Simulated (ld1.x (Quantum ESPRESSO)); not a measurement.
**A PAW potential for praseodymium, from input to tests**

Task: generate the file, and judge it by its errors in other configurations, its logarithmic derivatives, its ghosts and its cutoff.

The numbers are computed with ld1.x (Quantum ESPRESSO) 7.5 (PBE, scalar-relativistic, spin-unpolarised reference atom).

## 1. Starting point

Typed settings, in words:

```
element                 : praseodymium (Pr, Z = 59)
type                    : PAW
frozen core             : [Kr] 4d10
valence charge          : 13
reference configuration : 4f3 5s2 5p6 5d0 6s2 6p0
partial waves           : 5s (bound): rcut 2.30, rcutus 2.85 bohr; 6s (bound): rcut 2.30, rcutus 2.85 bohr; 5p (bound): rcut 2.85, rcutus 3.15 bohr; 6p (bound, empty): rcut 2.85, rcutus 3.15 bohr; 5d (bound, empty): rcut 3.40, rcutus 4.70 bohr; 5d channel at 0.75 Ry: rcut 3.40, rcutus 4.70 bohr; 4f (bound): rcut 1.10, rcutus 1.45 bohr; 4f channel at 1.45 Ry: rcut 1.10, rcutus 1.45 bohr
local potential         : all-electron potential smoothed inside 2.95 bohr (lloc = -1)
core correction         : Bessel-smoothed model core, default radius (core density twice the valence density)
augmentation charge     : BESSEL, radius 1.05 bohr
```

The outer shells as boxes (Hund's rule for the drawing; the calculation is spin-unpolarised):

```
[Kr] core
4d [↑↓][↑↓][↑↓][↑↓][↑↓]
4f [↑ ][↑ ][↑ ][  ][  ][  ][  ]
5s [↑↓]
5p [↑↓][↑↓][↑↓]
5d [  ][  ][  ][  ][  ]
6s [↑↓]
6p [  ][  ][  ]
```

## 2. Generation

Contents of Pr.in:

```
 &input
   title='Pr', zed=59., rel=1, dft='PBE', iswitch=3,
   config='[Xe] 4f3 5d0 6s2 6p0',
   nld=4, rlderiv=5.10, eminld=-5.0, emaxld=5.0, deld=0.02
 /
 &inputp
   pseudotype=3, lpaw=.true., tm=.true., lloc=-1, rcloc=2.95,
   nlcc=.true., new_core_ps=.true.,
   which_augfun='BESSEL', rmatch_augfun=1.05,
   file_pseudopw='Pr.UPF', file_wfcaegen='ae.wfc', file_wfcncgen='nc.wfc', file_beta='beta', file_chi='chi', file_wfcusgen='us.wfc'
 /
8
5S  1  0   2.00   0.00  2.30  2.85  0.0
6S  2  0   2.00   0.00  2.30  2.85  0.0
5P  2  1   6.00   0.00  2.85  3.15  0.0
6P  3  1   0.00   0.00  2.85  3.15  0.0
5D  3  2   0.00   0.00  3.40  4.70  0.0
5D  3  2   0.00   0.75  3.40  4.70  0.0
4F  4  3   3.00   0.00  1.10  1.45  0.0
4F  4  3   0.00   1.45  1.10  1.45  0.0
 &test
   configts(1)='4f3 5s2 5p6 5d0 6s2 6p0'
 /
```

Started as:

```bash
ld1.x < Pr.in > Pr.out
```

Output in Pr.out (without the banner and most projector matrices):

```text
     Program LD1 v.7.5
     --------------------------- All-electron run ----------------------------

     Pr
     scalar relativistic calculation

     atomic number is 59.00
     dft =PBE   lsd =0 sic =0 latt =0  beta=0.20 tr2=1.0E-14
     Exchange-correlation= PBE
                           (   1   4   3   4   0   0   0)
     mesh =1255 r(mesh) =  99.23220 a.u. xmin = -7.00 dx = 0.01250
     1 Ry =  13.60569312 eV, c = 137.03599908

     n l     nl                  e(Ry)          e(Ha)          e(eV)
     1 0     1S 1( 2.00)     -3073.5350     -1536.7675    -41817.5742
     2 0     2S 1( 2.00)      -494.4535      -247.2267     -6727.3822
     2 1     2P 1( 6.00)      -442.4011      -221.2006     -6019.1736
     3 0     3S 1( 2.00)      -106.6744       -53.3372     -1451.3792
     3 1     3P 1( 6.00)       -90.1906       -45.0953     -1227.1060
     4 0     4S 1( 2.00)       -21.2035       -10.6018      -288.4886
     4 1     4P 1( 6.00)       -15.8194        -7.9097      -215.2338
     3 2     3D 1(10.00)       -67.0594       -33.5297      -912.3895
     5 0     5S 1( 2.00)        -2.8684        -1.4342       -39.0260
     5 1     5P 1( 6.00)        -1.5782        -0.7891       -21.4720
     4 2     4D 1(10.00)        -8.1219        -4.0610      -110.5042
     4 3     4F 1( 3.00)        -0.0919        -0.0459        -1.2501
     5 2     5D 1( 0.00)        -0.1487        -0.0743        -2.0230
     6 0     6S 1( 2.00)        -0.2544        -0.1272        -3.4616
     6 1     6P 1( 0.00)        -0.0915        -0.0457        -1.2446

     final scf error:  9.3E-15 reached in  35 iterations

     Etot =  -18474.668431 Ry,   -9237.334216 Ha, -251360.669226 eV

     Ekin =   19622.613744 Ry,    9811.306872 Ha,  266979.260866 eV
     Encl =  -44822.601616 Ry,  -22411.300808 Ha, -609842.562557 eV
     Eh   =    7156.830563 Ry,    3578.415282 Ha,   97373.640376 eV
     Exc  =    -431.511122 Ry,    -215.755561 Ha,   -5871.007909 eV

     normalization and overlap integrals

     s(1S/1S) =  1.000000  <r> =   0.0241  <r2> =    0.0008  r(max) =   0.0153
     s(2S/2S) =  1.000000  <r> =   0.1031  <r2> =    0.0125  r(max) =   0.0872
     s(2P/2P) =  1.000000  <r> =   0.0905  <r2> =    0.0100  r(max) =   0.0705
     s(3S/3S) =  1.000000  <r> =   0.2723  <r2> =    0.0847  r(max) =   0.2491
     s(3P/3P) =  1.000000  <r> =   0.2704  <r2> =    0.0848  r(max) =   0.2429
     s(4S/4S) =  1.000000  <r> =   0.6225  <r2> =    0.4371  r(max) =   0.5755
     s(4P/4P) =  1.000000  <r> =   0.6594  <r2> =    0.4944  r(max) =   0.6050
     s(3D/3D) =  1.000000  <r> =   0.2475  <r2> =    0.0722  r(max) =   0.2014
     s(5S/5S) =  1.000000  <r> =   1.5077  <r2> =    2.5567  r(max) =   1.3464
     s(5P/5P) =  1.000000  <r> =   1.7670  <r2> =    3.5489  r(max) =   1.5257
     s(4D/4D) =  1.000000  <r> =   0.7272  <r2> =    0.6138  r(max) =   0.6360
     s(4F/4F) =  1.000001  <r> =   1.2101  <r2> =    2.1622  r(max) =   0.6942
     s(5D/5D) =  1.000000  <r> =   3.3279  <r2> =   13.7383  r(max) =   2.2761
     s(6S/6S) =  1.000000  <r> =   4.4989  <r2> =   22.9516  r(max) =   3.8476
     s(6P/6P) =  1.000000  <r> =   6.1811  <r2> =   43.8095  r(max) =   5.1293

     ------------------------ End of All-electron run ------------------------

     --------------------- Generating PAW atomic setup --------------------

      Generating local potential from pseudized AE potential:
      Matching radius rcloc =   2.9500

      Local pseudo, rcloc= 2.923 Estimated cut-off energy=     2.92 Ry

      Computing core charge for nlcc:

       r > 1.04 : true rho core
      Core charge pseudized with two Bessel functions
      Integrated core pseudo-charge :  22.87
      Wfc-us  5S rcutus= 2.850  Estimated cut-off energy=     7.08 Ry
      Wfc-us  6S rcutus= 2.850  Estimated cut-off energy=    14.42 Ry
      Wfc-us  5P rcutus= 3.150  Estimated cut-off energy=     8.79 Ry
      Wfc-us  6P rcutus= 3.150  Estimated cut-off energy=    16.46 Ry
      Wfc-us  5D rcutus= 4.700  Estimated cut-off energy=     5.29 Ry
      Wfc-us  5D rcutus= 4.700  Estimated cut-off energy=     5.05 Ry
      Wfc-us  4F rcutus= 1.451  Estimated cut-off energy=    74.60 Ry
      Wfc-us  4F rcutus= 1.451  Estimated cut-off energy=   106.40 Ry

     Required augmentation: BESSEL   radius:    1.050000
     Suggested rho cutoff for augmentation: 137.13 Ry

     Estimated PAW energy = -507.901502 Ryd

     The PAW screened D coefficients
     0.12355     1.31453     0.00000     0.00000     0.00000     0.00000
     0.00000     0.00000
     1.31453     0.79908     0.00000     0.00000     0.00000     0.00000
     0.00000     0.00000
     0.00000     0.00000    -0.85302     0.22056     0.00000     0.00000
     0.00000     0.00000
     0.00000     0.00000     0.22056    -0.01769     0.00000     0.00000
     0.00000     0.00000
     0.00000     0.00000     0.00000     0.00000    -0.13528     0.00934
     0.00000     0.00000
     0.00000     0.00000     0.00000     0.00000     0.00934     0.12357
     0.00000     0.00000
     0.00000     0.00000     0.00000     0.00000     0.00000     0.00000
    -3.98585    -2.09761
     0.00000     0.00000     0.00000     0.00000     0.00000     0.00000
    -2.09761    -1.41697

     The PAW descreened D coefficients (US)
     0.52957    -1.45824     0.00000     0.00000     0.00000     0.00000
     0.00000     0.00000
    -1.45824    -1.76342     0.00000     0.00000     0.00000     0.00000
     0.00000     0.00000
     0.00000     0.00000     2.69730    -1.43041     0.00000     0.00000
     0.00000     0.00000
     0.00000     0.00000    -1.43041    -1.96541     0.00000     0.00000
     0.00000     0.00000
     0.00000     0.00000     0.00000     0.00000     4.23403     2.79768
     0.00000     0.00000
     0.00000     0.00000     0.00000     0.00000     2.79768     1.13995
     0.00000     0.00000
     0.00000     0.00000     0.00000     0.00000     0.00000     0.00000
    -0.21053     0.26974
     0.00000     0.00000     0.00000     0.00000     0.00000     0.00000
     0.26974     0.14797

     ------------------- End of pseudopotential generation -------------------

     [... the all-electron block is printed once more ...]


     Computing logarithmic derivative in   5.09741
     Computing logarithmic derivative in   5.09741
     Computing the partial wave expansion
     R is outside the sphere for l=    0 j= 0.00
     R is outside the sphere for l=    0 j= 0.00
     R is outside the sphere for l=    1 j= 0.00
     R is outside the sphere for l=    1 j= 0.00
     R is outside the sphere for l=    2 j= 0.00
     R is outside the sphere for l=    2 j= 0.00
     R is outside the sphere for l=    3 j= 0.00
     R is outside the sphere for l=    3 j= 0.00

     ---------------------- Testing the pseudopotential ----------------------

     Pr
     scalar relativistic calculation

     atomic number is 59.00   valence charge is 13.00
     dft = SLA  PW   PBX  PBC   lsd =0 sic =0 latt =0  beta=0.20 tr2=1.0E-14
     mesh =1255 r(mesh) =  99.23220 xmin = -7.00 dx = 0.01250

     n l     nl             e AE (Ry)        e PS (Ry)    De AE-PS (Ry)
     4 3     4F   1( 3.00)       -0.09188       -0.09219        0.00031
     1 0     5S   1( 2.00)       -2.86836       -2.86857        0.00021
     2 1     5P   1( 6.00)       -1.57816       -1.57841        0.00025
     3 2     5D   1( 0.00)       -0.14869       -0.14888        0.00019
     2 0     6S   1( 2.00)       -0.25442       -0.25445        0.00003
     3 1     6P   1( 0.00)       -0.09148       -0.09149        0.00002

     eps = 6.0E-15  iter = 32

     Etot =  -18474.668431 Ry,   -9237.334216 Ha, -251360.669226 eV
     Etotps =  -507.901511 Ry,    -253.950755 Ha,   -6910.352092 eV

     Ekin =     180.953461 Ry,      90.476731 Ha,    2461.997265 eV
     Encl =    -339.239249 Ry,    -169.619625 Ha,   -4615.585122 eV
     Ehrt =      81.894722 Ry,      40.947361 Ha,    1114.234454 eV
     Ecxc =    -431.510445 Ry,    -215.755222 Ha,   -5870.998688 eV
     (Ecc =     -68.669792 Ry,     -34.334896 Ha,    -934.300119 eV)

     ---------------------- End of pseudopotential test ----------------------
```

Wall time 2.1 s (1 thread of Neoverse-V2, shared host). (Generation and the later configuration tests together.)

Partial waves on a coarse radial grid (AE all-electron, PS pseudo):

| r (bohr) | 6p AE | 6p PS | 6s AE | 6s PS |
| --- | --- | --- | --- | --- |
| 0.235 | 0.0591 | 0.0452 | 0.0892 | 0.2992 |
| 0.470 | -0.1018 | 0.1650 | -0.1505 | 0.5381 |
| 0.705 | -0.0400 | 0.3178 | -0.0126 | 0.6727 |
| 0.940 | 0.0898 | 0.4515 | 0.1807 | 0.6859 |
| 1.175 | 0.1681 | 0.5225 | 0.2469 | 0.5895 |
| 1.410 | 0.1821 | 0.5096 | 0.2001 | 0.4179 |
| 1.645 | 0.1497 | 0.4196 | 0.0919 | 0.2149 |
| 1.880 | 0.0908 | 0.2805 | -0.0368 | 0.0195 |
| 2.115 | 0.0201 | 0.1288 | -0.1612 | -0.1435 |
| 2.350 | -0.0526 | -0.0057 | -0.2693 | -0.2670 |
| 2.585 | -0.1221 | -0.1092 | -0.3570 | -0.3573 |
| 2.820 | -0.1857 | -0.1843 | -0.4242 | -0.4242 |
| 3.055 | -0.2420 | -0.2420 | -0.4730 | -0.4730 |
| 3.290 | -0.2911 | -0.2911 | -0.5060 | -0.5060 |
| 3.525 | -0.3329 | -0.3329 | -0.5258 | -0.5258 |
| 3.760 | -0.3676 | -0.3676 | -0.5344 | -0.5344 |
| 3.995 | -0.3957 | -0.3957 | -0.5339 | -0.5339 |
| 4.230 | -0.4172 | -0.4172 | -0.5257 | -0.5257 |
| 4.465 | -0.4328 | -0.4328 | -0.5115 | -0.5115 |
| 4.700 | -0.4429 | -0.4429 | -0.4926 | -0.4926 |
| 4.935 | -0.4480 | -0.4480 | -0.4700 | -0.4700 |
| 5.170 | -0.4488 | -0.4488 | -0.4451 | -0.4451 |
| 5.405 | -0.4459 | -0.4459 | -0.4186 | -0.4186 |
| 5.640 | -0.4400 | -0.4400 | -0.3914 | -0.3914 |
| 5.875 | -0.4316 | -0.4316 | -0.3642 | -0.3642 |
| 6.110 | -0.4212 | -0.4212 | -0.3375 | -0.3375 |

## 3. Configuration tests

Contents of Pr.test.in:

```
 &input
   title='Pr', zed=59., rel=1, dft='PBE', iswitch=2,
   config='[Xe] 4f3 5d0 6s2 6p0'
 /
 &test
   file_pseudo='Pr.UPF', nconf=8,
   configts(1)='4f3 5s2 5p6 5d0 6s2 6p0',
   configts(2)='4f3 5s2 5p6 5d0 6s1 6p0',
   configts(3)='4f3 5s2 5p6 5d0 6s0 6p0',
   configts(4)='4f2 5s2 5p6 5d0 6s0 6p0',
   configts(5)='4f3 5s2 5p5 5d0 6s2 6p0',
   configts(6)='4f3 5s2 5p6 5d1 6s1 6p0',
   configts(7)='4f3 5s2 5p6 5d1 6s0 6p0',
   configts(8)='4f2 5s2 5p6 5d1 6s1 6p0'
 /
```

Started as:

```bash
ld1.x < Pr.test.in > Pr.test.out
```

Pr.test.out, the pseudopotential blocks, each with the warnings that came before it:

```text
     ---------------------- Testing the pseudopotential ----------------------

     Pr
     scalar relativistic calculation

     atomic number is 59.00   valence charge is 13.00
     dft =SLA  PW   PBX  PBC   lsd =0 sic =0 latt =0  beta=0.20 tr2=1.0E-14
     mesh =1255 r(mesh) =  99.23220 xmin = -7.00 dx = 0.01250

     n l     nl             e AE (Ry)        e PS (Ry)    De AE-PS (Ry)
     4 3     4F   1( 3.00)       -0.09188       -0.09219        0.00031
     1 0     5S   1( 2.00)       -2.86836       -2.86857        0.00021
     2 1     5P   1( 6.00)       -1.57816       -1.57841        0.00025
     3 2     5D   1( 0.00)       -0.14869       -0.14888        0.00019
     2 0     6S   1( 2.00)       -0.25442       -0.25445        0.00003
     3 1     6P   1( 0.00)       -0.09148       -0.09149        0.00002

     eps = 1.2E-15  iter = 25

     Etot =  -18474.668431 Ry,   -9237.334216 Ha, -251360.669226 eV
     Etotps =  -507.901509 Ry,    -253.950755 Ha,   -6910.352074 eV

     Ekin =     180.953462 Ry,      90.476731 Ha,    2461.997277 eV
     Encl =    -339.239249 Ry,    -169.619624 Ha,   -4615.585112 eV
     Ehrt =      81.894721 Ry,      40.947361 Ha,    1114.234447 eV
     Ecxc =    -431.510444 Ry,    -215.755222 Ha,   -5870.998687 eV
     (Ecc =     -68.669792 Ry,     -34.334896 Ha,    -934.300119 eV)

     ---------------------- End of pseudopotential test ----------------------

     Warning: n=3, l=2 expected 0 nodes, found 1
     ---------------------- Testing the pseudopotential ----------------------

     Pr
     scalar relativistic calculation

     atomic number is 59.00   valence charge is 13.00
     dft =SLA  PW   PBX  PBC   lsd =0 sic =0 latt =0  beta=0.20 tr2=1.0E-14
     mesh =1255 r(mesh) =  99.23220 xmin = -7.00 dx = 0.01250

     n l     nl             e AE (Ry)        e PS (Ry)    De AE-PS (Ry)
     4 3     4F   1( 3.00)       -0.51664       -0.55100        0.03436  !
     1 0     5S   1( 2.00)       -3.29890       -3.32037        0.02147  !
     2 1     5P   1( 6.00)       -2.00786       -2.03989        0.03203  !
     3 2     5D   1( 0.00)       -0.53977       -0.58189        0.04212  !
     2 0     6S   1( 1.00)       -0.59394       -0.58642       -0.00753  !
     3 1     6P   1( 0.00)       -0.38207       -0.36686       -0.01521  !

     eps = 6.0E-15  iter = 22

     Etot =  -18474.247966 Ry,   -9237.123983 Ha, -251354.948500 eV
     Etotps =  -507.486161 Ry,    -253.743080 Ha,   -6904.700966 eV
     dEtot_ae =       0.420466 Ry
     dEtot_ps =       0.415349 Ry,   Delta E=       0.005117 Ry

     Ekin =     180.268336 Ry,      90.134168 Ha,    2452.675659 eV
     Encl =    -332.857367 Ry,    -166.428683 Ha,   -4528.755187 eV
     Ehrt =      76.269673 Ry,      38.134836 Ha,    1037.701760 eV
     Ecxc =    -431.166802 Ry,    -215.583401 Ha,   -5866.323198 eV
     (Ecc =     -68.669792 Ry,     -34.334896 Ha,    -934.300119 eV)

     ---------------------- End of pseudopotential test ----------------------

     ---------------------- Testing the pseudopotential ----------------------

     Pr
     scalar relativistic calculation

     atomic number is 59.00   valence charge is 13.00
     dft =SLA  PW   PBX  PBC   lsd =0 sic =0 latt =0  beta=0.20 tr2=1.0E-14
     mesh =1255 r(mesh) =  99.23220 xmin = -7.00 dx = 0.01250

     n l     nl             e AE (Ry)        e PS (Ry)    De AE-PS (Ry)
     4 3     4F   1( 3.00)       -1.01718       -1.05382        0.03664  !
     1 0     5S   1( 2.00)       -3.80489       -3.83017        0.02528  !
     2 1     5P   1( 6.00)       -2.50940       -2.54855        0.03915  !
     3 2     5D   1( 0.00)       -0.99255       -1.06423        0.07169  !
     2 0     6S   1( 0.00)       -0.96939       -0.95478       -0.01461  !
     3 1     6P   1( 0.00)       -0.69991       -0.65879       -0.04112  !

     eps = 3.3E-15  iter = 24

     Etot =  -18473.466989 Ry,   -9236.733495 Ha, -251344.322773 eV
     Etotps =  -506.715496 Ry,    -253.357748 Ha,   -6894.215546 eV
     dEtot_ae =       1.201442 Ry
     dEtot_ps =       1.186013 Ry,   Delta E=       0.015429 Ry

     Ekin =     180.398777 Ry,      90.199388 Ha,    2454.450395 eV
     Encl =    -326.639485 Ry,    -163.319743 Ha,   -4444.156596 eV
     Ehrt =      70.433314 Ry,      35.216657 Ha,     958.294055 eV
     Ecxc =    -430.908102 Ry,    -215.454051 Ha,   -5862.803400 eV
     (Ecc =     -68.669792 Ry,     -34.334896 Ha,    -934.300119 eV)

     ---------------------- End of pseudopotential test ----------------------

     BEWARE! Errors in PS-KS equations
     Warning: n=1, l=0 expected 0 nodes, found 1
     Warning: n=2, l=0 expected 1 nodes, found 2
     Warning: n=2, l=1 expected 0 nodes, found 1
     ---------------------- Testing the pseudopotential ----------------------

     Pr
     scalar relativistic calculation

     atomic number is 59.00   valence charge is 13.00
     dft =SLA  PW   PBX  PBC   lsd =0 sic =0 latt =0  beta=0.20 tr2=1.0E-14
     mesh =1255 r(mesh) =  99.23220 xmin = -7.00 dx = 0.01250

     n l     nl             e AE (Ry)        e PS (Ry)    De AE-PS (Ry)
     4 3     4F   1( 2.00)       -2.18949       -2.46476        0.27527  !
     1 0     5S   1( 2.00)       -4.82032       -4.82032        0.00000
     2 1     5P   1( 6.00)       -3.45554       -3.45554        0.00000
     3 2     5D   1( 0.00)       -1.75753       -1.75753        0.00000
     2 0     6S   1( 0.00)       -1.54450       -1.54450        0.00000
     3 1     6P   1( 0.00)       -1.19746       -1.19746        0.00000

     eps = 7.8E-21  iter =  4

     Etot =  -18471.881003 Ry,   -9235.940502 Ha, -251322.744337 eV
     Etotps =  -447.684477 Ry,    -223.842238 Ha,   -6091.057606 eV
     dEtot_ae =       2.787428 Ry
     dEtot_ps =      60.217033 Ry,   Delta E=     -57.429605 Ry

     Ekin =     -35.303378 Ry,     -17.651689 Ha,    -480.326922 eV
     Encl =       0.000000 Ry,       0.000000 Ha,       0.000000 eV
     Ehrt =       0.000000 Ry,       0.000000 Ha,       0.000000 eV
     Ecxc =    -412.381099 Ry,    -206.190550 Ha,   -5610.730684 eV
     (Ecc =     -68.669792 Ry,     -34.334896 Ha,    -934.300119 eV)

     ---------------------- End of pseudopotential test ----------------------
```

5 tests gave no usable energy difference (4f2 5s2 5p6 5d0 6s0 6p0; 4f3 5s2 5p5 5d0 6s2 6p0; 4f3 5s2 5p6 5d1 6s1 6p0; 4f3 5s2 5p6 5d1 6s0 6p0; others); the test run stopped with "negative rho".

Excitation and ionisation energies from 4f3 5s2 5p6 5d0 6s2 6p0, with the error of the potential. A star marks tests that logged a warning.

| valence configuration | charge | ΔE all-electron (eV) | error AE − PS (meV) |
| --- | --- | --- | --- |
| 4f3 5s2 5p6 5d0 6s1 6p0 * | +1 | 5.721 | +70 |
| 4f3 5s2 5p6 5d0 6s0 6p0 | +2 | 16.346 | +210 |

## 4. Logarithmic derivatives

Taken from the files of the generation run. The phase is arctan(r·u′/u) with u = r·R, unwrapped, with energies in Ry. A pole is an energy at which the radial function vanishes at the test radius. The pseudo phase is shifted by a multiple of π to meet the all-electron one at the reference energy. Levels narrower than the energy grid can be missing from the poles. Left out: s, p, where the overlap operator is not positive , so their phases aren't trusted. The last column is the largest difference on the grid between −1 and +1 Ry.

| channel | radius (bohr) | reference (Ry) | poles AE | poles PS | window around the reference with phases within 0.05 rad (Ry) | largest difference near zero (rad) |
| --- | --- | --- | --- | --- | --- | --- |
| d | 5.10 | -0.15 | -0.05, 1.45, 4.01 | -0.05, 1.42, 3.73 | below 1.9 | 0.009 |
| f | 5.10 | -0.09 | -0.09, 1.15, 2.99 | -0.09, 1.15, 3.00 | below 4.0 | 0.001 |

Phases (rad) along the scan:

| E (Ry) | d AE | d PS | f AE | f PS |
| --- | --- | --- | --- | --- |
| -5.00 | 1.482 | 1.482 | 1.485 | 1.485 |
| -4.48 | 1.477 | 1.477 | 1.480 | 1.480 |
| -3.96 | 1.471 | 1.471 | 1.474 | 1.474 |
| -3.44 | 1.464 | 1.464 | 1.468 | 1.468 |
| -2.92 | 1.454 | 1.454 | 1.459 | 1.459 |
| -2.40 | 1.442 | 1.442 | 1.449 | 1.449 |
| -1.88 | 1.424 | 1.424 | 1.434 | 1.434 |
| -1.36 | 1.397 | 1.396 | 1.413 | 1.413 |
| -0.84 | 1.342 | 1.341 | 1.379 | 1.379 |
| -0.32 | 1.054 | 1.051 | 1.302 | 1.302 |
| 0.20 | -1.869 | -1.873 | -2.079 | -2.079 |
| 0.72 | -4.130 | -4.130 | -4.361 | -4.361 |
| 1.24 | -4.654 | -4.659 | -4.749 | -4.749 |
| 1.76 | -4.782 | -4.806 | -5.100 | -5.100 |
| 2.28 | -4.992 | -5.405 | -7.625 | -7.623 |
| 2.80 | -7.395 | -7.677 | -7.821 | -7.819 |
| 3.32 | -7.757 | -7.809 | -7.905 | -7.902 |
| 3.84 | -7.836 | -7.864 | -8.048 | -8.031 |
| 4.36 | -7.888 | -7.912 | -10.378 | -10.060 |
| 4.88 | -7.955 | -7.986 | -10.891 | -10.870 |

## 5. Cutoff and ghost test in a Bessel basis

A separate test, outside the generator: the pseudo-atom's Hamiltonian at the reference potential is diagonalised in spherical Bessel functions j_l(qr) that vanish at 20 bohr, with q² up to the cutoff.

No cutoffs are read. The overlap operator is not positive in s, p (lowest eigenvalue -1.061), so the test is not defined there. The ghost test is not conclusive.

## 6. Outcome

```
                                                quantity                                                     value
                                                 cutoffs                                            not determined
                                            bound ghosts                                            not determined
                            largest test error (AE − PS)  +210 meV, for 4f3 5s2 5p6 5d0 6s0 6p0 (5 tests unsolved)
largest phase difference near zero energy, channels read                                                 0.009 rad
         lowest eigenvalue of the overlap (Bessel basis)                                                -1.061 (p)
```

In words: The overlap operator is not positive definite in s, p, so a plane-wave run would break down once the basis is large enough. The worst unpolarised test, 4f3 5s2 5p6 5d0 6s0 6p0, is off by 210 meV on 16.3 eV; by total energies transferability rates as poor. The test run broke off, so later configurations gave nothing; the verdict rests on few tests. No cutoffs are read. Ghosts could not be judged. Near zero energy the phases of the channels with partial waves that could be evaluated agree within 0.009 rad. All of this concerns the isolated atom, not yet a solid.
